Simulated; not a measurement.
# CH5NSSi: molecular dynamics

The plan is to follow the molecule's vibrations and see whether its bonds hold. The start is relaxed first. Runs: 166 steps of 0.25 fs at constant energy, with velocities drawn for 300 K; 120 steps of 2.5 fs under a Langevin thermostat at 400 K; 166 steps of 0.5 fs at constant energy, with velocities drawn for 1000 K. SMILES of the start: NC(=[SiH2])S.

Method: RHF/6-31G*.

### 1 The system as given

Bond lengths: N1–C2 1.410 Å, C2–Si3 1.769 Å, C2–S4 1.784 Å, N1–H5 1.014 Å, N1–H6 1.011 Å, Si3–H7 1.452 Å, Si3–H8 1.444 Å, S4–H9 1.336 Å. Angles: N1–C2–Si3 127.9°, N1–C2–S4 113.6°, Si3–C2–S4 118.4°, C2–N1–H5 112.9°, C2–N1–H6 112.7°, H5–N1–H6 111.0°, C2–Si3–H7 119.6°, C2–Si3–H8 120.2°, H7–Si3–H8 120.0°, C2–S4–H9 96.6°.

Structure file:

```xyz
9

N     0.0445    1.3113   -0.5240
C    -0.0486    0.0891    0.1726
Si    0.0513   -1.5483   -0.4885
S    -0.3759    0.2835    1.9157
H    -0.6259    2.0004   -0.2020
H    -0.0097    1.1947   -1.5270
H     0.1883   -1.7352   -1.9216
H     0.1196   -2.6862    0.3980
H     0.6564    1.0907    2.1768
```

### 2 Relaxing the start

Contents of input.yaml:

```yaml
crystal:
  periodic: [false, false, false]
  atoms:
    - { symbol: "N", position_ang: [0.0445, 1.31126, -0.52403] }
    - { symbol: C, position_ang: [-0.04859, 0.08909, 0.17255] }
    - { symbol: Si, position_ang: [0.05129, -1.54835, -0.48849] }
    - { symbol: S, position_ang: [-0.37594, 0.2835, 1.91574] }
    - { symbol: H, position_ang: [-0.6259, 2.00045, -0.20199] }
    - { symbol: H, position_ang: [-0.00967, 1.19475, -1.52704] }
    - { symbol: H, position_ang: [0.18832, -1.73517, -1.92157] }
    - { symbol: H, position_ang: [0.11959, -2.68619, 0.39803] }
    - { symbol: H, position_ang: [0.6564, 1.09067, 2.17679] }
basis:
  gaussian: { orbitals: "6-31G*" }
hamiltonian:
  xc: hf
relax:
  f_tol: 0.02
  max_steps: 40
scf:
  lower_state_search: "off"
```

On the command line:

```console
$ dft run input.yaml --threads 1 --pin off --max-ram 2048MiB --backend cpu --events-out ev --progress --plain --runs-dir out
```

The log of the run (excerpt; [...] marks lines left out):

```text
Warning: RAYON_NUM_THREADS=1 ignored (pool sized by the plan → 1); use --threads N
[...]
Functional definition: HF
[...]
850 factors; integrals over basis functions are off by at most 5.4e-4 eV
[...]
mean field -21267.41857142 eV, -781.5632169258 hartree, gradient 7.6e-6 eV, S^2 0.000000; 0 other end points of the search recorded, 0 dependent functions left out
[...]
reference -21267.41857142 eV, -781.5632169258 hartree; 24, 24 occupied and 54, 54 virtual orbitals, 850 factors
relax step   1: F+E_penalty+E_count = -21267.41857142 eV  Δ(F+E_penalty+E_count) = +0.000e0 eV  max|allowed force component| = 1.654e0 eV/Å  Δτ_max = 0.0000 Å  (22 SCF iters, accepted)
[...]
relax step   7: F+E_penalty+E_count = -21267.48742393 eV  Δ(F+E_penalty+E_count) = -3.676e-4 eV  max|allowed force component| = 3.331e-2 eV/Å  Δτ_max = 0.0114 Å  (16 SCF iters, accepted)
[...]
relax step   8: F+E_penalty+E_count = -21267.48749128 eV  Δ(F+E_penalty+E_count) = -6.735e-5 eV  max|allowed force component| = 1.143e-2 eV/Å  Δτ_max = 0.0051 Å  (16 SCF iters, accepted)
Total energy: -21267.48749128 eV, -781.5657496837 hartree
Atom 0 at     0.019624     1.306833    -0.510611 Å, force    -0.011427     0.008644    -0.003685 eV/Å
Atom 1 at    -0.076920     0.091531     0.172902 Å, force     0.003285    -0.000101    -0.005473 eV/Å
Atom 2 at     0.003551    -1.506287    -0.469278 Å, force    -0.002520    -0.008238     0.004000 eV/Å
Atom 3 at    -0.366459     0.282930     1.919302 Å, force     0.000932     0.003569    -0.000340 eV/Å
Atom 4 at    -0.721155     1.946069    -0.298174 Å, force     0.006983    -0.000817     0.002392 eV/Å
Atom 5 at     0.136594     1.215417    -1.499245 Å, force     0.001005    -0.005531     0.005294 eV/Å
Atom 6 at     0.127996    -1.712679    -1.917141 Å, force     0.002083     0.001094    -0.001374 eV/Å
Atom 7 at     0.180505    -2.658930     0.409226 Å, force     0.000345     0.001424    -0.003260 eV/Å
Atom 8 at     0.696265     1.035126     2.193008 Å, force    -0.000686    -0.000044     0.002446 eV/Å
Dipole moment:    -0.006676     0.103378    -0.356465 e Å
Checks for a lower state left out: stability, starts, cluster_reference, orbital_swaps, neighbouring_geometries, increment
```

It took 14 s on 1 thread of an Arm CPU, shared host; peak memory 0.14 GiB.

Relaxation path:

| step | energy from step 1 (eV) | largest force component (eV/Å) |
| --- | --- | --- |
| 1 | 0.0000 | 1.6539 |
| 2 | -0.0486 | 0.6714 |
| 3 | -0.0653 | 0.1873 |
| 4 | -0.0673 | 0.0808 |
| 5 | -0.0684 | 0.0557 |
| 6 | -0.0685 | 0.0514 |
| 7 | -0.0689 | 0.0333 |
| 8 | -0.0689 | 0.0114 |

Step 1 is the start.

After: Bond lengths: N1–C2 1.398 Å, C2–Si3 1.724 Å, C2–S4 1.781 Å, N1–H5 1.001 Å, N1–H6 1.000 Å, Si3–H7 1.468 Å, Si3–H8 1.460 Å, S4–H9 1.330 Å. Angles: N1–C2–Si3 128.4°, N1–C2–S4 113.4°, Si3–C2–S4 118.2°, C2–N1–H5 113.6°, C2–N1–H6 114.3°, H5–N1–H6 110.8°, C2–Si3–H7 120.1°, C2–Si3–H8 120.9°, H7–Si3–H8 118.2°, C2–S4–H9 97.6°.

### 3 Run 1

166 steps of 0.25 fs at constant energy, with velocities drawn for 300 K, from the relaxed start.

Contents of input.yaml:

```yaml
crystal:
  periodic: [false, false, false]
  atoms:
    - { symbol: "N", position_ang: [0.019624, 1.306833, -0.510611] }
    - { symbol: C, position_ang: [-0.07692, 0.091531, 0.172902] }
    - { symbol: Si, position_ang: [0.003551, -1.506287, -0.469278] }
    - { symbol: S, position_ang: [-0.366459, 0.28293, 1.919302] }
    - { symbol: H, position_ang: [-0.721155, 1.946069, -0.298174] }
    - { symbol: H, position_ang: [0.136594, 1.215417, -1.499245] }
    - { symbol: H, position_ang: [0.127996, -1.712679, -1.917141] }
    - { symbol: H, position_ang: [0.180505, -2.65893, 0.409226] }
    - { symbol: H, position_ang: [0.696265, 1.035126, 2.193008] }
basis:
  gaussian: { orbitals: "6-31G*" }
hamiltonian:
  xc: hf
md:
  timestep: 0.25
  n_steps: 166
  ensemble: nve
  temperature: 300.0
  initial_velocities: maxwell_boltzmann
  seed: 406325
scf:
  lower_state_search: "off"
```

On the command line:

```console
$ dft run input.yaml --threads 1 --pin off --max-ram 2048MiB --backend cpu --events-out ev --progress --plain --runs-dir out
```

The log of the run (excerpt; [...] marks lines left out):

```text
Warning: RAYON_NUM_THREADS=1 ignored (pool sized by the plan → 1); use --threads N
[...]
[... 1 set-up line as earlier in the session ...]
[...]
849 factors; integrals over basis functions are off by at most 5.6e-4 eV
[...]
mean field -21267.48749034 eV, -781.5657496492 hartree, gradient 7.0e-6 eV, S^2 0.000000; 0 other end points of the search recorded, 0 dependent functions left out
[...]
reference -21267.48749034 eV, -781.5657496492 hartree; 24, 24 occupied and 54, 54 virtual orbitals, 849 factors
md step     0: t =     0.00 fs  T =   300.0 K  F+E_penalty+E_count = -21267.48749034 eV  E_kin = 0.271446 eV  conserved = -21267.21604434 eV  (22 SCF iters)
[...]
md step    20: t =     5.00 fs  T =   199.7 K  F+E_penalty+E_count = -21267.39647758 eV  E_kin = 0.180673 eV  conserved = -21267.21580454 eV  (16 SCF iters)
[...]
md step    40: t =    10.00 fs  T =   118.2 K  F+E_penalty+E_count = -21267.32239071 eV  E_kin = 0.106942 eV  conserved = -21267.21544877 eV  (16 SCF iters)
[...]
md step    60: t =    15.00 fs  T =    95.5 K  F+E_penalty+E_count = -21267.30182690 eV  E_kin = 0.086442 eV  conserved = -21267.21538456 eV  (16 SCF iters)
[...]
md step    80: t =    20.00 fs  T =   111.5 K  F+E_penalty+E_count = -21267.31626112 eV  E_kin = 0.100871 eV  conserved = -21267.21539031 eV  (16 SCF iters)
md step    81: t =    20.25 fs  T =   114.3 K  F+E_penalty+E_count = -21267.31880840 eV  E_kin = 0.103393 eV  conserved = -21267.21541532 eV  (16 SCF iters)
md step    82: t =    20.50 fs  T =   119.9 K  F+E_penalty+E_count = -21267.32394416 eV  E_kin = 0.108486 eV  conserved = -21267.21545780 eV  (16 SCF iters)
```

### 4 The log goes on: dynamics from the start

Output, continued (excerpt; [...] marks lines left out):

```text
md step    83: t =    20.75 fs  T =   127.6 K  F+E_penalty+E_count = -21267.33100243 eV  E_kin = 0.115489 eV  conserved = -21267.21551347 eV  (15 SCF iters)
[...]
md step   104: t =    26.00 fs  T =   169.5 K  F+E_penalty+E_count = -21267.36918764 eV  E_kin = 0.153325 eV  conserved = -21267.21586227 eV  (16 SCF iters)
[...]
md step   125: t =    31.25 fs  T =   125.3 K  F+E_penalty+E_count = -21267.32907977 eV  E_kin = 0.113387 eV  conserved = -21267.21569297 eV  (16 SCF iters)
[...]
md step   146: t =    36.50 fs  T =   114.9 K  F+E_penalty+E_count = -21267.31935759 eV  E_kin = 0.103954 eV  conserved = -21267.21540319 eV  (16 SCF iters)
[...]
md step   165: t =    41.25 fs  T =   149.5 K  F+E_penalty+E_count = -21267.35084679 eV  E_kin = 0.135304 eV  conserved = -21267.21554270 eV  (16 SCF iters)
[...]
Atom 0 at     0.003348     1.271519    -0.530019 Å, force     1.615855    -0.954573    -1.815359 eV/Å
Atom 1 at    -0.067690     0.086229     0.195763 Å, force    -0.047789    -0.436702    -0.556999 eV/Å
Atom 2 at     0.004242    -1.511113    -0.508985 Å, force    -0.042843    -0.001000     1.225518 eV/Å
Atom 3 at    -0.372414     0.312320     1.953543 Å, force    -0.200089    -0.231575    -0.423622 eV/Å
Atom 4 at    -0.667851     1.931606    -0.336208 Å, force    -1.559490     1.439460     0.837718 eV/Å
Atom 5 at     0.074133     1.188244    -1.552379 Å, force     0.100544    -0.255000     1.348877 eV/Å
Atom 6 at     0.343231    -1.692763    -1.918998 Å, force    -0.047707     0.030723    -0.132185 eV/Å
Atom 7 at     0.150308    -2.661922     0.419978 Å, force     0.033307     0.304758    -0.424961 eV/Å
Atom 8 at     0.806714     0.813410     2.289833 Å, force     0.148213     0.103909    -0.058987 eV/Å
Dipole moment:     0.022636     0.122414    -0.367776 e Å
Checks for a lower state left out: stability, starts, cluster_reference, orbital_swaps, neighbouring_geometries, increment
```

Run time: 3.1 min. Hardware: 1 thread of an Arm CPU, shared host; peak memory 0.13 GiB.

### 5 Frames and traces

One step in 12; energies are changes from step 0:

| time (fs) | T (K) | potential energy change (meV/atom) | total energy change (meV/atom) |
| --- | --- | --- | --- |
| 0.0 | 300 | 0.0 | 0.00 |
| 3.0 | 128 | 17.4 | 0.08 |
| 6.0 | 182 | 12.0 | 0.05 |
| 9.0 | 178 | 12.3 | 0.03 |
| 12.0 | 132 | 17.0 | 0.06 |
| 15.0 | 96 | 20.6 | 0.07 |
| 18.0 | 162 | 13.9 | 0.02 |
| 21.0 | 137 | 16.5 | 0.05 |
| 24.0 | 80 | 22.2 | 0.08 |
| 27.0 | 181 | 12.0 | 0.03 |
| 30.0 | 130 | 17.2 | 0.05 |
| 33.0 | 103 | 19.9 | 0.08 |
| 36.0 | 154 | 14.8 | 0.05 |
| 39.0 | 146 | 15.5 | 0.04 |
| 41.5 | 142 | 16.0 | 0.06 |

time (fs), T (K) and a bar:
```
      0.0        300 ##############################
      1.8        174 ############
      3.5        143 ########
      5.5        195 ###############
      7.2        172 ############
      9.0        178 #############
     10.8         91 #
     12.8        175 ############
     14.5        133 #######
     16.2         85 
     18.0        162 ###########
     19.8        112 ####
     21.8        159 ##########
     23.5        102 ##
     25.2        117 ####
     27.0        181 #############
     28.8        120 #####
     30.8        133 #######
     32.5         94 #
     34.2        187 ##############
     36.0        154 ##########
     38.0         93 #
     39.8        175 #############
     41.5        142 ########
```

### 6 Frames from the trajectory

Extended XYZ, with forces in eV/Å:

```xyz
9
time_fs=5.2 T=199 dE=0.0914
N     0.024    1.305   -0.501    0.416   -0.524   -1.647
C    -0.086    0.087    0.183    0.082   -0.061   -0.017
Si    0.005   -1.508   -0.473    0.118   -0.504    0.817
S    -0.369    0.292    1.916    0.495    0.164    0.536
H    -0.730    1.928   -0.365   -0.640    0.434    0.619
H     0.094    1.179   -1.509    0.270    0.004    0.755
H     0.095   -1.647   -1.917    0.063   -0.127   -0.307
H     0.264   -2.728    0.384   -0.242    0.852   -0.551
H     0.783    0.925    2.238   -0.562   -0.238   -0.204
9
time_fs=10.5 T=96 dE=0.1857
N     0.027    1.301   -0.507   -1.834    0.765    1.396
C    -0.092    0.082    0.192    0.342   -0.002   -0.316
Si    0.008   -1.512   -0.471   -0.345    1.591   -1.480
S    -0.370    0.302    1.916   -0.748   -0.506    0.430
H    -0.790    1.931   -0.323    1.558   -1.084   -0.389
H     0.118    1.141   -1.469    0.129    0.103   -1.232
H     0.077   -1.610   -1.964    0.046   -0.066    0.534
H     0.304   -2.660    0.271    0.187   -1.215    0.913
H     0.796    0.784    2.251    0.666    0.414    0.142
9
time_fs=15.5 T=72 dE=0.2067
N     0.018    1.294   -0.509    1.959   -2.305   -1.342
C    -0.092    0.077    0.194    0.394    0.077   -0.319
Si    0.008   -1.507   -0.478    0.139   -0.623    0.723
S    -0.374    0.309    1.921    1.013    0.087    0.757
H    -0.722    1.868   -0.312   -1.917    1.784    0.227
H     0.159    1.152   -1.513   -0.295    0.399    1.067
H     0.073   -1.594   -1.923    0.114   -0.131   -0.444
H     0.354   -2.757    0.299   -0.372    0.876   -0.394
H     0.885    0.720    2.275   -1.035   -0.165   -0.275
9
time_fs=20.8 T=128 dE=0.1565
N     0.014    1.270   -0.515   -1.656    1.896    0.810
C    -0.084    0.073    0.190    0.048    0.079   -0.118
Si    0.009   -1.505   -0.482   -0.069   -0.170   -0.394
S    -0.374    0.315    1.930   -1.064   -0.612   -0.194
H    -0.762    1.947   -0.324    1.466   -1.296   -0.203
H     0.164    1.223   -1.491    0.150   -0.401   -0.522
H     0.096   -1.607   -1.952    0.092   -0.042    0.126
H     0.333   -2.711    0.275   -0.110    0.040    0.132
H     0.829    0.646    2.262    1.143    0.505    0.363
9
time_fs=26.0 T=169 dE=0.1183
N     0.001    1.263   -0.518    0.808   -0.024   -0.274
C    -0.074    0.071    0.184   -0.193    0.278    0.311
Si    0.009   -1.504   -0.490   -0.178    0.164   -0.806
S    -0.377    0.318    1.939    1.181   -0.081    0.017
H    -0.688    1.935   -0.329   -0.747    0.591    0.400
H     0.184    1.212   -1.494    0.055   -0.263   -0.170
H     0.143   -1.631   -1.964    0.045    0.016    0.315
H     0.285   -2.667    0.295    0.080   -0.567    0.458
H     0.902    0.657    2.296   -1.053   -0.114   -0.252
9
time_fs=31.0 T=130 dE=0.1539
N    -0.005    1.262   -0.525    0.527    0.060   -0.619
C    -0.069    0.075    0.184   -0.193    0.222    0.414
Si    0.008   -1.503   -0.502    0.032   -1.261    1.487
S    -0.374    0.319    1.947   -0.746   -0.582   -0.630
H    -0.689    1.957   -0.285    0.151   -0.210   -0.370
H     0.206    1.146   -1.513   -0.501    0.469    0.843
H     0.202   -1.655   -1.924    0.114   -0.048   -0.541
H     0.252   -2.719    0.392   -0.196    0.989   -0.769
H     0.829    0.669    2.297    0.811    0.360    0.184
9
time_fs=36.2 T=134 dE=0.1512
N    -0.002    1.262   -0.533   -0.806    1.371    2.080
C    -0.067    0.083    0.191   -0.126   -0.205   -0.156
Si    0.007   -1.510   -0.505   -0.153    1.006   -0.582
S    -0.375    0.316    1.952    0.616   -0.063   -0.235
H    -0.701    1.978   -0.296    0.877   -0.979   -0.375
H     0.149    1.161   -1.485    0.112   -0.068   -1.597
H     0.284   -1.685   -1.962   -0.118    0.106    0.490
H     0.183   -2.609    0.361    0.214   -1.032    0.650
H     0.856    0.746    2.317   -0.616   -0.136   -0.276
9
time_fs=41.5 T=142 dE=0.1440
N     0.003    1.272   -0.530    1.616   -0.955   -1.815
C    -0.068    0.086    0.196   -0.048   -0.437   -0.557
Si    0.004   -1.511   -0.509   -0.043   -0.001    1.226
S    -0.372    0.312    1.954   -0.200   -0.232   -0.424
H    -0.668    1.932   -0.336   -1.560    1.440    0.838
H     0.074    1.188   -1.552    0.101   -0.255    1.349
H     0.343   -1.693   -1.919   -0.048    0.031   -0.132
H     0.150   -2.662    0.420    0.033    0.305   -0.425
H     0.807    0.813    2.290    0.148    0.104   -0.059
```

On run 1: The temperature starts at 300 K and averages 137 K in the second half, where it ranges from 75 to 209 K; a mean near half the start is what vibrations about a minimum give, since they share energy equally between motion and strain. The total energy strays from its start by at most 0.09 meV/atom, 0.6 % of the mean kinetic energy, which is good for a step of 0.25 fs. The bonds all hold.

### 7 Run 2

120 steps of 2.5 fs under a Langevin thermostat at 400 K, from the relaxed start.

Changes to input.yaml since step 3:

```diff
@@ -17,8 +17,9 @@
 md:
-  timestep: 0.25
-  n_steps: 166
-  ensemble: nve
-  temperature: 300.0
+  timestep: 2.5
+  n_steps: 120
+  ensemble: nvt_langevin
+  temperature: 400.0
   initial_velocities: maxwell_boltzmann
-  seed: 406325
+  seed: 571836
+  friction: 0.005
 scf:
```

On the command line:

```console
$ dft run input.yaml --threads 1 --pin off --max-ram 2048MiB --backend cpu --events-out ev --progress --plain --runs-dir out
```

The log of the run (excerpt; [...] marks lines left out):

```text
Warning: RAYON_NUM_THREADS=1 ignored (pool sized by the plan → 1); use --threads N
[...]
[... 1 set-up line as earlier in the session ...]
[...]
849 factors; integrals over basis functions are off by at most 5.6e-4 eV
[...]
mean field -21267.48749034 eV, -781.5657496492 hartree, gradient 7.0e-6 eV, S^2 0.000000; 0 other end points of the search recorded, 0 dependent functions left out
[...]
reference -21267.48749034 eV, -781.5657496492 hartree; 24, 24 occupied and 54, 54 virtual orbitals, 849 factors
md step     0: t =     0.00 fs  T =   355.6 K  F+E_penalty+E_count = -21267.48749034 eV  E_kin = 0.413632 eV  (22 SCF iters)
[...]
md step    14: t =    35.00 fs  T =  1433.7 K  F+E_penalty+E_count = -21258.35216496 eV  E_kin = 1.667916 eV  (33 SCF iters)
[...]
md step    28: t =    70.00 fs  T = 303971.9 K  F+E_penalty+E_count = -21242.22984048 eV  E_kin = 353.622682 eV  (68 SCF iters)
[...]
md step    42: t =   105.00 fs  T = 210224.6 K  F+E_penalty+E_count = -21241.53162040 eV  E_kin = 244.562641 eV  (64 SCF iters)
[...]
md step    56: t =   140.00 fs  T = 146769.7 K  F+E_penalty+E_count = -21241.81326390 eV  E_kin = 170.743080 eV  (63 SCF iters)
md step    57: t =   142.50 fs  T = 143212.8 K  F+E_penalty+E_count = -21241.85959193 eV  E_kin = 166.605215 eV  (69 SCF iters)
md step    58: t =   145.00 fs  T = 139645.6 K  F+E_penalty+E_count = -21241.77707274 eV  E_kin = 162.455257 eV  (95 SCF iters)
```

### 8 The log goes on: dynamics from the start

Output, continued (excerpt; [...] marks lines left out):

```text
md step    59: t =   147.50 fs  T = 135887.6 K  F+E_penalty+E_count = -21241.73429708 eV  E_kin = 158.083527 eV  (157 SCF iters)
[...]
md step    74: t =   185.00 fs  T = 94489.5 K  F+E_penalty+E_count = -21241.74034314 eV  E_kin = 109.923467 eV  (64 SCF iters)
[...]
md step    89: t =   222.50 fs  T = 65436.8 K  F+E_penalty+E_count = -21241.41761707 eV  E_kin = 76.125228 eV  (67 SCF iters)
[...]
md step   104: t =   260.00 fs  T = 44513.3 K  F+E_penalty+E_count = -21241.80197219 eV  E_kin = 51.784158 eV  (69 SCF iters)
[...]
md step   119: t =   297.50 fs  T = 29855.7 K  F+E_penalty+E_count = -21241.65867831 eV  E_kin = 34.732304 eV  (76 SCF iters)
[...]
md step   120: t =   300.00 fs  T = 29166.0 K  F+E_penalty+E_count = -21241.70336802 eV  E_kin = 33.930027 eV  (61 SCF iters)
Total energy: -21241.70336802 eV, -780.6182006310 hartree
Atom 0 at    29.483080    -6.282690     0.949786 Å, force    -0.006961     0.001620    -0.000373 eV/Å
Atom 1 at     1.715083     0.146429    -0.214712 Å, force    -0.336236     0.327494     1.482906 eV/Å
Atom 2 at     1.934765     0.441312    -1.803639 Å, force     1.380105    -0.395569    -2.681343 eV/Å
Atom 3 at     1.282670     0.329578     1.300884 Å, force    -1.079553    -0.373347     0.655631 eV/Å
Atom 4 at  -405.695119    66.060414    31.755152 Å, force     0.000050    -0.000010    -0.000009 eV/Å
Atom 5 at   -65.802029    -6.864584   -45.583086 Å, force     0.000301     0.000036     0.000219 eV/Å
Atom 6 at     1.703533     1.738092    -2.416698 Å, force    -0.212874     0.200583     0.017052 eV/Å
Atom 7 at     2.648846    -0.548034    -2.635309 Å, force    -0.393099     0.178881     0.112202 eV/Å
Atom 8 at    -0.058094     0.130264     1.182634 Å, force     0.648267     0.060312     0.413715 eV/Å
Dipole moment:    74.279844    -8.167063     1.873786 e Å
Checks for a lower state left out: stability, starts, cluster_reference, orbital_swaps, neighbouring_geometries, increment
```

Wall time 2.8 min (1 thread of an Arm CPU, shared host); peak memory 0.16 GiB.

### 9 What the atoms did

One step in 5; energies are changes from step 0:

| time (fs) | T (K) | potential energy change (meV/atom) |
| --- | --- | --- |
| 0.0 | 356 | 0.0 |
| 12.5 | 198 | 73.5 |
| 25.0 | 606 | 626.4 |
| 37.5 | 4001 | 682.6 |
| 50.0 | 373052 | 2487.8 |
| 62.5 | 326578 | 2765.3 |
| 75.0 | 288820 | 2844.1 |
| 87.5 | 252046 | 2864.2 |
| 100.0 | 221084 | 2871.9 |
| 112.5 | 194047 | 2875.7 |
| 125.0 | 170077 | 2893.3 |
| 137.5 | 150265 | 2862.1 |
| 150.0 | 132458 | 2853.0 |
| 162.5 | 118332 | 2853.7 |
| 175.0 | 103716 | 2883.0 |
| 187.5 | 92314 | 2853.2 |
| 200.0 | 81153 | 2872.4 |
| 212.5 | 71612 | 2870.7 |
| 225.0 | 63202 | 2894.4 |
| 237.5 | 55856 | 2871.2 |
| 250.0 | 49869 | 2865.8 |
| 262.5 | 44108 | 2840.6 |
| 275.0 | 37619 | 2869.3 |
| 287.5 | 33351 | 2868.9 |
| 300.0 | 29166 | 2864.9 |

time (fs), T (K) and a bar:
```
      0.0        356 
     12.5        198 
     25.0        606 
     40.0      83317 #######
     52.5     360795 ##############################
     65.0     318033 ##########################
     77.5     280019 #######################
     92.5     239831 ####################
    105.0     210225 #################
    117.5     184223 ###############
    130.0     163000 ##############
    142.5     143213 ############
    157.5     123566 ##########
    170.0     109796 #########
    182.5      96214 ########
    195.0      85726 #######
    207.5      75236 ######
    222.5      65437 #####
    235.0      56707 #####
    247.5      51368 ####
    260.0      44513 ####
    275.0      37619 ###
    287.5      33351 ###
    300.0      29166 ##
```

Bonds that form or break, judged by distance (formed within 1.15 times the sum of covalent radii and held on average over 10 fs, broken when stretched by half; pairs already stretched at the start don't count as bonds):

| time (fs) | bond | event |
| --- | --- | --- |
| 22.5 | N1–H5 | breaks |
| 32.5 | N1–H6 | breaks |
| 47.5 | N1–C2 | breaks |

On run 2: The run blows up, reaching 394691 K, so it describes no real motion.

[end of part 1 of 2]
